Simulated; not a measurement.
# Zr2Br: a trial structure relaxed

The task: take a trial cell of Zr2Br to zero force and stress.

Method: DFT PBE, scalar-relativistic, plane waves, PAW.

1 further run of the same task is left out (it didn't finish).

## 1. The structure to begin with

The structure is orthorhombic, space group C222 (No. 21). Conventional cell: a = 3.107 Å, b = 5.380 Å, c = 7.285 Å, α = 90.00°, β = 90.00°, γ = 90.00°. Zr (site symmetry 2) has 8 Zr at 2.80 to 3.11 Å and 2 Br at 2.92 Å as nearest neighbours. Br (site symmetry 222) has 4 Zr at 2.92 Å as nearest neighbours.

Structure file:

```cif
data_structure
_symmetry_space_group_name_H-M 'P 1'
_symmetry_Int_Tables_number 1
_cell_length_a 3.1064
_cell_length_b 3.1064
_cell_length_c 7.2855
_cell_angle_alpha 90.000
_cell_angle_beta 90.000
_cell_angle_gamma 119.998
_cell_volume 60.89
loop_
_atom_site_label
_atom_site_type_symbol
_atom_site_fract_x
_atom_site_fract_y
_atom_site_fract_z
_atom_site_occupancy
Zr1 Zr 0.00000 0.50000 0.34000 1
Zr2 Zr 0.50000 0.00000 0.66000 1
Br1 Br 0.00000 0.00000 0.00000 1
```

A structure generator made this guess: species swapped into a database cell of HoSb2 (C222, No. 21), with Br on the Ho sites and Zr on the Sb sites. Lengths come from tabulated atomic sizes and are only a guess.

## 2. A first look at the guess

Contents of input.yaml:

```yaml
crystal:
  lattice:
    - [1.55327179, -2.69023146, 0.0]
    - [1.55327179, 2.69023146, 0.0]
    - [0.0, 0.0, 7.28546292]
  atoms:
    - { symbol: Zr, position: [0.0, 0.5, 0.34] }
    - { symbol: Zr, position: [0.5, 0.0, 0.66] }
    - { symbol: Br, position: [0.0, 0.0, 0.0] }
basis:
  ecutwfc: 420
kpoints:
  mp_grid: { grid: [6, 6, 4] }
hamiltonian:
  xc: pbe
scf:
  occupations: { method: gaussian, width: 0.1 }
  lower_state_search: "off"
output:
  forces: true
  stress: true
  eigenvalues: true
```

The run is started by

```bash
> dft run input.yaml --threads 1 --pin off --max-ram 2560MiB --backend cpu --events-out ev --progress --plain --runs-dir out
```

Log (excerpt; [...] marks lines left out):

```text
[...]
SCF converged after 7 iterations
Free energy (F): -11151.054173 eV
[...]
E sigma→0 (E₀):  -11151.047141 eV
Entropy (-TS):   -0.014063 eV (-4.688 meV/atom)
Fermi energy:    14.146680 eV
[...]
--- Forces (eV/Å), atoms counted from 1 ---
  atom   1  Zr    -0.00000000    -0.00000000    -1.96181815
  atom   2  Zr     0.00000000     0.00000000     1.96181815
  atom   3  Br     0.00000000     0.00000000     0.00000000
[...]
--- Stress (GPa, compression-positive) ---
       21.126754       0.000000       0.000000
        0.000000      15.345958       0.000000
        0.000000       0.000000       6.652869
  P = ⅓ Tr σ = 14.3752 GPa (143.752 kbar)
--- Band table (eV; the first three rows and the last of 39) ---
  k-point 0: bands = ["-34.4762", "-34.2567", "-13.1332", "-12.0860", "-12.0471", "-11.9468", "-11.8514", "-11.7506", "-3.3818", "7.2837", "9.8173", "11.3330", "13.0611", "13.3278", "14.4827", "14.8655", "15.7559", "15.9417", "16.0152", "16.3185"]
[...]
```

It took 4.6 s on 1 thread of Arm Neoverse V1, shared host; peak memory 0.31 GiB.

Read-out: pressure 14.4 GPa, largest force 1.96 eV/Å, gap on this mesh none (metal). A cheap, loose relaxation comes first.

## 3. Rough relaxation on the coarse mesh

Changes to input.yaml since step 2:

```diff
@@ -22 +22,6 @@
   eigenvalues: true
+relax:
+  adjacent_minimum: "off"
+  f_tol: 0.04
+  max_steps: 70
+  cell: { stress_tol: 0.4 }
```

The run is started by

```bash
> dft run input.yaml --threads 1 --pin off --max-ram 2560MiB --backend cpu --events-out ev --progress --plain --runs-dir out
```

Log:

```text
Warning: RAYON_NUM_THREADS=1 ignored (pool sized by the plan → 1); use --threads N
Engine: dft, aarch64-unknown-linux-gnu
Pseudopotentials: kind: paw
Pseudopotential: Zr, paw, valence charge 12, recommended cutoff 420 eV (normal), Zr.paw
Pseudopotential: Br, paw, valence charge 7, recommended cutoff 420 eV (normal), Br.paw
Functional definition: PBE
  parameter kappa = 0.804
  parameter beta = 0.06672455060314922
  exchange = pbe_x(kappa = kappa, mu = beta*pi^2/3)
  correlation = pbe_c(beta = beta)
Crystal: 3 atoms, lattice volume = 60.887 Å³
Basis set: ecut = 420 eV, 1165 PW (Γ), exchange–correlation on 48×48×100 points (8 copies of the dense FFT grid, shifted against one another)
Bands: 20, of which v1, the nominal top of the filled ones, is band 16 counted from 1 (15 counted from 0)
Symmetry: 4 space group operations
Space group: C222 (ITA 21), of the structure as read, at distance tolerance 3.9e-5 Å
k-points: 39 of 144 (time reversal used)
Non-local potential: Zr, projectors of the file, l = 0: 3, l = 1: 2, l = 2: 2, l = 3: 2
Non-local potential: Br, projectors of the file, l = 0: 2, l = 1: 2, l = 2: 2
PAW form: soft (Blöchl's): semilocal exchange-correlation on the pseudo side does not see the compensation charge
PAW one-centre angular grid: Zr, 590 points (default); XC on 64 Gauss nodes
PAW one-centre angular grid: Br, 110 points (default); XC on 64 Gauss nodes
Initial density: superposition of atomic densities (neutral atoms: chi_scale 0, normalization atom), corrected by the library's trained network
Initial wavefunctions: pseudopotential atomic-orbital guess
Functional: x = pbe(κ = 0.804, μ = 0.2195149727645171), c = pbe(β = 0.06672455060314922)
SCF iter   1: F=—  HF=-11151.060309 eV  |F-HF|=—  |Δ(HF+E_count)|=         —  Δρ=5.82e-3  dr2=2.70e-2  ethr=1.77e-3  ⟨swp⟩=5.9  Hψ=3548  notcnv=0
preconditioner: auto → Kerker (q_TF=auto, 2.438 Å⁻¹)  [metal: Δε(μ)=0.018 eV  Ē_g=6.639 eV  σ=0.100 eV  W_gap=0.10  n_scr=10 (ndim 8)  ℏωp=18.4 eV  f_vac=0.000  D(μ)=2.84/eV (n_scr^D=24)]
SCF iter   2: F=—  HF=-11151.055674 eV  |F-HF|=—  |Δ(HF+E_count)|=   4.63e-3  Δρ=3.15e-3  dr2=9.99e-3  ethr=8.72e-5  ⟨swp⟩=1.6  Hψ=1157  notcnv=0
SCF iter   3: F=—  HF=-11151.054317 eV  |F-HF|=—  |Δ(HF+E_count)|=   1.36e-3  Δρ=5.91e-4  dr2=6.73e-4  ethr=3.22e-5  ⟨swp⟩=2.4  Hψ=1076  notcnv=0
SCF iter   4: F=—  HF=-11151.054180 eV  |F-HF|=—  |Δ(HF+E_count)|=   1.37e-4  Δρ=2.07e-4  dr2=6.89e-5  ethr=2.17e-6  ⟨swp⟩=2.3  Hψ=997  notcnv=0
SCF iter   5: F=—  HF=-11151.054173 eV  |F-HF|=—  |Δ(HF+E_count)|=   7.30e-6  Δρ=5.70e-5  dr2=3.88e-6  ethr=2.22e-7  ⟨swp⟩=2.2  Hψ=1027  notcnv=0
SCF iter   6: F=—  HF=-11151.054173 eV  |F-HF|=—  |Δ(HF+E_count)|=   7.38e-8  Δρ=1.11e-5  dr2=1.01e-7  ethr=1.25e-8  ⟨swp⟩=2.1  Hψ=1039  notcnv=0
SCF iter   7: F=-11151.054173 eV  HF=-11151.054173 eV  |F-HF|=1.40e-10  |Δ(HF+E_count)|=   6.39e-9  Δρ=2.08e-6  dr2=2.22e-9  ethr=3.23e-10  ⟨swp⟩=7.1  Hψ=3692  notcnv=0
SCF 1 converged in 7 iterations: F = -11151.054173 eV  dr2 = 2.22e-9
relax step   1: F+E_penalty+E_count = -11151.05417269 eV  Δ(F+E_penalty+E_count) = +0.000e0 eV  max|allowed force component| = 1.962e0 eV/Å  Δτ_max = 0.0000 Å  P = +14.375 GPa  Ω = 60.887 Å³  (7 SCF iters, dr2 threshold 1.00e-7 eV, accepted)
Crystal: 3 atoms, lattice volume = 67.047 Å³
Basis set: ecut = 420 eV, 1345 PW (Γ), exchange–correlation on 48×48×100 points (8 copies of the dense FFT grid, shifted against one another)
Initial density: handed on by an earlier stage of this run
Initial wavefunctions: those handed on with the density
SCF iter   1: F=—  HF=-11152.221333 eV  |F-HF|=—  |Δ(HF+E_count)|=         —  Δρ=2.86e-2  dr2=3.94e0  ethr=3.10e-3  ⟨swp⟩=6.9  Hψ=3823  notcnv=0
preconditioner: auto → Kerker (q_TF=auto, 2.399 Å⁻¹)  [metal: Δε(μ)=0.057 eV  Ē_g=5.079 eV  σ=0.100 eV  W_gap=0.30  n_scr=18 (ndim 8)  ℏωp=16.4 eV  f_vac=0.000  D(μ)=3.84/eV (n_scr^D=36)]
SCF iter   2: F=—  HF=-11151.841784 eV  |F-HF|=—  |Δ(HF+E_count)|=   3.80e-1  Δρ=1.62e-2  dr2=1.50e0  ethr=3.10e-3  ⟨swp⟩=2.0  Hψ=1241  notcnv=0  defer=7
SCF iter   3: F=—  HF=-11151.613322 eV  |F-HF|=—  |Δ(HF+E_count)|=   2.28e-1  Δρ=4.01e-3  dr2=3.84e-2  ethr=3.10e-3  ⟨swp⟩=2.0  Hψ=1089  notcnv=0  defer=7
SCF iter   4: F=—  HF=-11151.604134 eV  |F-HF|=—  |Δ(HF+E_count)|=   9.19e-3  Δρ=1.24e-3  dr2=3.08e-3  ethr=1.24e-4  ⟨swp⟩=1.1  Hψ=1095  notcnv=0  defer=6
SCF iter   5: F=—  HF=-11151.603644 eV  |F-HF|=—  |Δ(HF+E_count)|=   4.90e-4  Δρ=3.90e-4  dr2=1.18e-4  ethr=9.94e-6  ⟨swp⟩=2.0  Hψ=1018  notcnv=0  defer=6
SCF iter   6: F=—  HF=-11151.603669 eV  |F-HF|=—  |Δ(HF+E_count)|=   2.50e-5  Δρ=7.55e-5  dr2=7.17e-6  ethr=3.82e-7  ⟨swp⟩=2.2  Hψ=1034  notcnv=0  defer=6
SCF iter   7: F=-11151.603669 eV  HF=-11151.603669 eV  |F-HF|=3.73e-8  |Δ(HF+E_count)|=   5.54e-8  Δρ=1.69e-5  dr2=2.01e-7  ethr=9.68e-10  ⟨swp⟩=6.9  Hψ=4482  notcnv=0
SCF 2 converged in 7 iterations: F = -11151.603669 eV  dr2 = 2.01e-7
relax step   2: F+E_penalty+E_count = -11151.60366944 eV  Δ(F+E_penalty+E_count) = -5.495e-1 eV  max|allowed force component| = 3.882e-1 eV/Å  Δτ_max = 0.1389 Å  P = +2.046 GPa  Ω = 67.047 Å³  energy of the carried Pulay correction = -8.841e-4 eV  (7 SCF iters, dr2 threshold 3.00e-7 eV, accepted)
Crystal: 3 atoms, lattice volume = 68.427 Å³
Basis set: ecut = 420 eV, 1365 PW (Γ), exchange–correlation on 48×48×100 points (8 copies of the dense FFT grid, shifted against one another)
iter 1 solved again at ethr=7.37e-5 eV; its pass at ethr=3.10e-3 eV (dr2=2.29e-2 eV) is discarded
SCF iter   1: F=—  HF=-11151.675184 eV  |F-HF|=—  |Δ(HF+E_count)|=         —  Δρ=3.92e-3  dr2=2.30e-2  ethr=7.37e-5  ⟨swp⟩=1.0  Hψ=4825  notcnv=0
preconditioner: auto → Kerker (q_TF=auto, 2.391 Å⁻¹)  [metal: Δε(μ)=0.006 eV  Ē_g=5.637 eV  σ=0.100 eV  W_gap=0.04  n_scr=18 (ndim 8)  ℏωp=16.8 eV  f_vac=0.000  D(μ)=3.32/eV (n_scr^D=36)]
SCF iter   2: F=—  HF=-11151.671331 eV  |F-HF|=—  |Δ(HF+E_count)|=   3.85e-3  Δρ=2.36e-3  dr2=8.47e-3  ethr=7.37e-5  ⟨swp⟩=1.0  Hψ=780  notcnv=0
SCF iter   3: F=—  HF=-11151.669007 eV  |F-HF|=—  |Δ(HF+E_count)|=   2.32e-3  Δρ=3.65e-4  dr2=1.99e-4  ethr=2.73e-5  ⟨swp⟩=2.1  Hψ=1027  notcnv=0
SCF iter   4: F=—  HF=-11151.668964 eV  |F-HF|=—  |Δ(HF+E_count)|=   4.25e-5  Δρ=8.52e-5  dr2=2.30e-5  ethr=6.43e-7  ⟨swp⟩=2.4  Hψ=1078  notcnv=0
SCF iter   5: F=—  HF=-11151.668961 eV  |F-HF|=—  |Δ(HF+E_count)|=   3.35e-6  Δρ=2.73e-5  dr2=2.65e-6  ethr=7.42e-8  ⟨swp⟩=2.2  Hψ=961  notcnv=0
SCF iter   6: F=-11151.668961 eV  HF=-11151.668961 eV  |F-HF|=3.50e-8  |Δ(HF+E_count)|=   4.50e-7  Δρ=8.02e-6  dr2=7.34e-8  ethr=9.68e-10  ⟨swp⟩=4.5  Hψ=3333  notcnv=0
SCF 3 converged in 6 iterations: F = -11151.668961 eV  dr2 = 7.34e-8
relax step   3: F+E_penalty+E_count = -11151.66896053 eV  Δ(F+E_penalty+E_count) = -6.529e-2 eV  max|allowed force component| = 2.853e-1 eV/Å  Δτ_max = 0.0272 Å  P = +0.666 GPa  Ω = 68.427 Å³  energy of the carried Pulay correction = -1.071e-3 eV  (6 SCF iters, dr2 threshold 3.00e-7 eV, accepted)
[... from here on, the SCF cycles and remarks between the steps are left out ...]
relax step   4: F+E_penalty+E_count = -11151.72420903 eV  Δ(F+E_penalty+E_count) = -5.525e-2 eV  max|allowed force component| = 1.403e-1 eV/Å  Δτ_max = 0.0542 Å  P = +0.202 GPa  Ω = 69.702 Å³  energy of the carried Pulay correction = -1.240e-3 eV  (7 SCF iters, dr2 threshold 3.00e-7 eV, accepted)
relax step   5: F+E_penalty+E_count = -11151.77523429 eV  Δ(F+E_penalty+E_count) = -5.103e-2 eV  max|allowed force component| = 2.820e-2 eV/Å  Δτ_max = 0.0199 Å  P = -0.151 GPa  Ω = 70.305 Å³  energy of the carried Pulay correction = -1.318e-3 eV  (6 SCF iters, dr2 threshold 3.00e-7 eV, accepted)
relax step   6: F+E_penalty+E_count = -11151.83560576 eV  Δ(F+E_penalty+E_count) = -6.037e-2 eV  max|allowed force component| = 1.442e-1 eV/Å  Δτ_max = 0.0306 Å  P = +0.337 GPa  Ω = 70.476 Å³  energy of the carried Pulay correction = -1.341e-3 eV  (6 SCF iters, dr2 threshold 3.00e-7 eV, accepted)
relax step   7: F+E_penalty+E_count = -11151.89318635 eV  Δ(F+E_penalty+E_count) = -5.758e-2 eV  max|allowed force component| = 3.444e-2 eV/Å  Δτ_max = 0.0362 Å  P = +1.076 GPa  Ω = 70.510 Å³  energy of the carried Pulay correction = -1.345e-3 eV  (6 SCF iters, dr2 threshold 3.00e-7 eV, accepted)
relax step   8: F+E_penalty+E_count = -11151.90993932 eV  Δ(F+E_penalty+E_count) = -1.675e-2 eV  max|allowed force component| = 1.876e-1 eV/Å  Δτ_max = 0.0286 Å  P = +0.558 GPa  Ω = 71.288 Å³  energy of the carried Pulay correction = -1.445e-3 eV  (6 SCF iters, dr2 threshold 3.00e-7 eV, accepted)
relax step   9: F+E_penalty+E_count = -11151.91333114 eV  Δ(F+E_penalty+E_count) = -3.392e-3 eV  max|allowed force component| = 9.478e-3 eV/Å  Δτ_max = 0.0123 Å  P = +0.038 GPa  Ω = 71.520 Å³  energy of the carried Pulay correction = -1.475e-3 eV  (6 SCF iters, dr2 threshold 3.00e-7 eV, accepted)
relax step  10: F+E_penalty+E_count = -11151.97676608 eV  Δ(F+E_penalty+E_count) = -6.343e-2 eV  max|allowed force component| = 2.961e-3 eV/Å  Δτ_max = 0.0000 Å  P = +1.081 GPa  Ω = 71.520 Å³  stress off target by 3.00e0 GPa  SCF on the basis re-selected at this cell (its energy is not comparable with the rows above)  (6 SCF iters)
relax step  11: F+E_penalty+E_count = -11152.01597913 eV  Δ(F+E_penalty+E_count) = -3.921e-2 eV  max|allowed force component| = 1.413e-2 eV/Å  Δτ_max = 0.0153 Å  P = +0.719 GPa  Ω = 72.509 Å³  energy of the carried Pulay correction = -1.131e-4 eV  (6 SCF iters, dr2 threshold 3.00e-7 eV, accepted)
relax step  12: F+E_penalty+E_count = -11152.04012856 eV  Δ(F+E_penalty+E_count) = -2.415e-2 eV  max|allowed force component| = 3.146e-2 eV/Å  Δτ_max = 0.0135 Å  P = +0.311 GPa  Ω = 73.505 Å³  energy of the carried Pulay correction = -2.336e-4 eV  (6 SCF iters, dr2 threshold 3.00e-7 eV, accepted)
relax step  13: F+E_penalty+E_count = -11152.05324968 eV  Δ(F+E_penalty+E_count) = -1.312e-2 eV  max|allowed force component| = 2.573e-3 eV/Å  Δτ_max = 0.0060 Å  P = +0.333 GPa  Ω = 73.861 Å³  energy of the carried Pulay correction = -2.803e-4 eV  (5 SCF iters, dr2 threshold 3.00e-7 eV, accepted)
relax step  14: F+E_penalty+E_count = -11152.05524626 eV  Δ(F+E_penalty+E_count) = -1.997e-3 eV  max|allowed force component| = 8.914e-3 eV/Å  Δτ_max = 0.0027 Å  P = -0.049 GPa  Ω = 74.375 Å³  energy of the carried Pulay correction = -3.452e-4 eV  (5 SCF iters, dr2 threshold 3.00e-7 eV, accepted)
iter 1 solved again at ethr=1.26e-7 eV; its pass at ethr=3.10e-3 eV (dr2=3.89e-5 eV) is discarded
SCF iter   1: F=—  HF=-11152.056407 eV  |F-HF|=—  |Δ(HF+E_count)|=         —  Δρ=1.45e-4  dr2=1.77e-6  ethr=1.26e-7  ⟨swp⟩=3.8  Hψ=6104  notcnv=0
preconditioner: auto → Kerker (q_TF=auto, 2.358 Å⁻¹)  [metal: Δε(μ)=0.040 eV  Ē_g=4.536 eV  σ=0.100 eV  W_gap=0.22  n_scr=16 (ndim 8)  ℏωp=15.5 eV  f_vac=0.000  D(μ)=1.69/eV (n_scr^D=8)]
SCF iter   2: F=—  HF=-11152.056385 eV  |F-HF|=—  |Δ(HF+E_count)|=   2.24e-5  Δρ=7.70e-5  dr2=5.14e-7  ethr=5.71e-9  ⟨swp⟩=2.5  Hψ=1173  notcnv=0
SCF iter   3: F=—  HF=-11152.056389 eV  |F-HF|=—  |Δ(HF+E_count)|=   3.97e-6  Δρ=3.62e-6  dr2=1.04e-8  ethr=1.66e-9  ⟨swp⟩=2.1  Hψ=1284  notcnv=0
SCF iter   4: F=—  HF=-11152.056389 eV  |F-HF|=—  |Δ(HF+E_count)|=   9.42e-9  Δρ=1.17e-6  dr2=1.92e-9  ethr=6.19e-12  ⟨swp⟩=6.3  Hψ=3357  notcnv=0
SCF iter   5: F=-11152.056389 eV  HF=-11152.056389 eV  |F-HF|=9.64e-11  |Δ(HF+E_count)|=   1.60e-9  Δρ=3.27e-7  dr2=2.58e-10  ethr=6.19e-12  ⟨swp⟩=4.7  Hψ=2352  notcnv=0
SCF 15 converged in 5 iterations: F = -11152.056389 eV  dr2 = 2.58e-10
relax step  15: F+E_penalty+E_count = -11152.05638890 eV  Δ(F+E_penalty+E_count) = -1.143e-3 eV  max|allowed force component| = 9.222e-3 eV/Å  Δτ_max = 0.0000 Å  P = -0.034 GPa  Ω = 74.375 Å³  stress off target by 2.10e-1 GPa  SCF on the basis re-selected at this cell (its energy is not comparable with the rows above)  (5 SCF iters)
basis re-selected at this cell: Δ(F+E_penalty+E_count) = -1.143e-3 eV, ΔP = +0.015 GPa vs the last step (what re-selecting the basis moved, of the pressure what is left beyond the Pulay correction that the steps carried, after the strain that the cell walked since its last selection, with what the two solves' SCF thresholds leave and, on support functions, any second-order correction that the steps lacked; it is no measure of the basis error at this ecutwfc). This SCF's stress stands 2.10e-1 GPa from its target on what of the cell is left free (relax.cell.stress_tol is 4.00e-1 GPa) and its largest allowed force component is 9.22e-3 eV/Å (relax.f_tol is 4.00e-2 eV/Å): within both
SCF converged after 5 iterations
Free energy (F): -11152.056389 eV
Harris-Foulkes:  -11152.056389 eV  (|F-HF|=9.64e-11)
Internal energy: -11152.047930 eV  (E = F + TS)
E sigma→0 (E₀):  -11152.052159 eV
Entropy (-TS):   -0.008459 eV (-2.820 meV/atom)
Fermi energy:    11.328293 eV
--- Per-component energies (eV) ---
  E_band       = -244.620527
  E_kinetic    = 797.813525
  E_local      = -1756.320385  (includes V_loc(G=0)·N_el)
  E_nonlocal   = 231.851169
  E_hartree    = 569.638492
  E_xc         = -587.099859
  E_vxc        = -484.545103  (∫ρ·V_xc dr)
  E_paw        = -8154.963492  (= ΣΔE_a)
  E_vpaw       = -172.697102  (= ΣTr[D̂ρ^β])
  E_aug_tail   = 0.000051  (compensation charges beyond the density's cutoff)
  E_ewald      = -2252.967430
  E_smearing   = -0.008459  (= −TS)
  E_closure    = 0.000000  (closes the sum)
  Σ components = -11152.056389   (vs F -11152.056389, Δ=0.00e0)
--- Forces (eV/Å), atoms counted from 1 ---
  atom   1  Zr     0.00000000     0.00000000     0.00922216
  atom   2  Zr     0.00000000     0.00000000    -0.00922216
  atom   3  Br     0.00000000     0.00000000    -0.00000000
  max |Σ_I F_I| component: 1.25e-16 eV/Å
--- Stress (GPa, compression-positive) ---
        0.090137       0.000000      -0.000000
        0.000000      -0.209874      -0.000000
       -0.000000      -0.000000       0.018970
  P = ⅓ Tr σ = -0.0336 GPa (-0.336 kbar)
--- Band table (eV; the first three rows and the last of 39) ---
  k-point 0: bands = ["-37.8097", "-37.6722", "-16.1162", "-15.7364", "-15.6662", "-15.6232", "-15.4234", "-15.4141", "-5.9512", "4.9091", "7.3542", "8.0013", "8.0748", "9.0328", "9.3627", "11.6710", "12.7882", "13.0648", "13.5817", "14.1069"]
  k-point 1: bands = ["-37.8096", "-37.6722", "-16.1088", "-15.7362", "-15.6660", "-15.6320", "-15.4236", "-15.4144", "-5.9410", "4.6285", "7.8761", "8.0148", "8.0980", "8.9371", "9.5659", "11.4860", "12.4791", "12.7658", "13.5587", "14.0926"]
  k-point 2: bands = ["-37.8096", "-37.6723", "-16.1011", "-15.7360", "-15.6657", "-15.6410", "-15.4238", "-15.4146", "-5.9307", "4.4079", "8.0284", "8.1218", "8.4780", "8.7261", "9.8215", "11.2934", "12.2511", "12.5561", "13.6311", "13.6537"]
  k-point 38: bands = ["-37.6907", "-37.6710", "-16.1226", "-16.0696", "-15.8170", "-15.7503", "-15.6986", "-15.6495", "-4.8867", "5.2528", "5.4685", "5.8613", "9.1535", "9.1609", "10.0854", "11.0699", "11.5707", "13.5898", "15.0726", "15.0753"]
--- Relaxed structure (13 steps of the walk, 13 accepted, 2 SCFs on fresh bases) ---
  F+E_penalty+E_count = -11152.05638890 eV   max|allowed force component| = 9.222e-3 eV/Å   (the final SCF, on the basis selected at the relaxed cell)
  cell:  # Å, volume = 74.3754 Å³
    - [2.296415970995417, -2.398414346286612, 0.0]
    - [2.296415970995417, 2.398414346286612, 0.0]
    - [0.0, 0.0, 6.751877968785202]
  atoms:
    - { symbol: Zr, position: [0.0, 0.5, 0.3513942623266915] }
    - { symbol: Zr, position: [0.5, 0.0, 0.6486057376733088] }
    - { symbol: Br, position: [-3.6857903210340443e-34, -3.204796696275387e-34, -7.936917187122761e-20] }
```

It took 97 s on 1 thread of Arm Neoverse V1, shared host; peak memory 0.38 GiB.

Step by step:

```csv
step,energy from step 1 (eV/cell),largest force component (eV/Å),pressure (GPa),volume (Å³)
1,0.0000,1.9618,14.38,60.89
2,-0.5495,0.3882,2.05,67.05
3,-0.6148,0.2853,0.67,68.43
4,-0.6700,0.1403,0.20,69.70
5,-0.7211,0.0282,-0.15,70.30
6,-0.7814,0.1442,0.34,70.48
7,-0.8390,0.0344,1.08,70.51
8,-0.8558,0.1876,0.56,71.29
9,-0.8592,0.0095,0.04,71.52
10,-0.9226,0.0030,1.08,71.52
11,-0.9618,0.0141,0.72,72.51
12,-0.9860,0.0315,0.31,73.50
13,-0.9991,0.0026,0.33,73.86
14,-1.0011,0.0089,-0.05,74.38
15,-1.0022,0.0092,-0.03,74.38
```

Step 1 is the start. Steps 10, 15 each repeat the geometry before them on a plane-wave basis chosen anew, so the energy can jump there without any move.

Lengths and angles in the start's conventional setting:

|  | before | after | change |
| --- | --- | --- | --- |
| a (Å) | 3.107 | 4.593 | +47.8 % |
| b (Å) | 5.380 | 4.797 | -10.8 % |
| c (Å) | 7.285 | 6.752 | -7.3 % |
| volume (Å³/atom) | 20.30 | 24.79 | +22.2 % |
| shortest distance (Å) | 2.801 | 2.896 | +3.4 % |
| space group (0.01 Å) | C222 | C222 | same |

Forces and stress were held to the start's 4 operations: a distortion of lower symmetry was not tested.

## 4. Spin check on a coarse mesh

Contents of input.yaml:

```yaml
crystal:
  lattice:
    - [2.296415971, -2.3984143463, 0.0]
    - [2.296415971, 2.3984143463, 0.0]
    - [0.0, 0.0, 6.7518779688]
  atoms:
    - { symbol: Zr, position: [0.0, 0.5, 0.3513942623], spin: 1.0 }
    - { symbol: Zr, position: [0.5, 0.0, 0.6486057377], spin: 1.0 }
    - { symbol: Br, position: [0.0, 0.0, 0.0] }
basis:
  ecutwfc: 420
kpoints:
  mp_grid: { grid: [6, 6, 4] }
hamiltonian:
  xc: pbe
scf:
  occupations: { method: gaussian, width: 0.1 }
  lower_state_search: "off"
output:
  forces: true
  stress: true
  eigenvalues: true
  populations: true
magnetization:
  spin_polarized: true
```

The run is started by

```bash
> dft run input.yaml --threads 1 --pin off --max-ram 2560MiB --backend cpu --events-out ev --progress --plain --runs-dir out
```

Log (excerpt; [...] marks lines left out):

```text
[...]
SCF converged after 15 iterations
Magnetization: -0.0000 μB (15.5000 up, 15.5000 down)
Absolute magnetization: 0.0000 μB (∫|ρ↑−ρ↓|, with the PAW one-centre terms)
Spin contamination: 0.0000 ħ² per cell (⟨S²⟩ above its minimum at these occupations)
Per-site moments (μB) at R_I (Å): [(5.8540489105588295e-8, 1.194511501278738), (5.854048919548817e-8, 1.194511501278738), (-1.2116246336802806e-7, 1.194511501278738)]
Free energy (F): -11152.056389 eV
[...]
E sigma→0 (E₀):  -11152.052159 eV
Entropy (-TS):   -0.008459 eV (-2.820 meV/atom)
Fermi energy:    11.328289 eV
[...]
--- Forces (eV/Å), atoms counted from 1 ---
  atom   1  Zr    -0.00000000     0.00000000     0.00922292
  atom   2  Zr    -0.00000000     0.00000000    -0.00922292
  atom   3  Br    -0.00000000    -0.00000000    -0.00000000
[...]
--- Stress (GPa, compression-positive) ---
        0.090130       0.000000       0.000000
        0.000000      -0.209878       0.000000
        0.000000       0.000000       0.018888
  P = ⅓ Tr σ = -0.0336 GPa (-0.336 kbar)
--- Band table (eV; the first three rows and the last of 78) ---
  k-point 0 ↑: bands = ["-37.8097", "-37.6722", "-16.1162", "-15.7364", "-15.6662", "-15.6232", "-15.4234", "-15.4141", "-5.9512", "4.9091", "7.3542", "8.0013", "8.0748", "9.0328", "9.3627", "11.6710", "12.7882", "13.0648", "13.5817", "14.1069", "14.3373"]
[...]
--- Löwdin populations: 3 sites ---
  site symbol       q [e]    m [muB]
     0     Zr     11.8141    -0.0000
     1     Zr     11.8141    -0.0000
     2     Br      7.1631     0.0000
  spilling = 0.006736 (of n_electrons = 31.000000)
```

Wall time 27 s (1 thread of Arm Neoverse V1, shared host); peak memory 0.41 GiB.

Site by site:

```csv
atom,Löwdin electrons
Zr1,11.81
Zr2,11.81
Br3,7.16
```

The Löwdin counts miss 0.21 of the 31 electrons, which the atomic orbitals do not span, so they are no charges.

The same cell is solved with trial moments on Zr. The largest site moment that stays is 0.00 μB and the cell's total 0.00 μB. The workflow keeps spin only above 0.25 μB on a site, so the next run goes without spin.

(Part 1 of 2 ends here.)
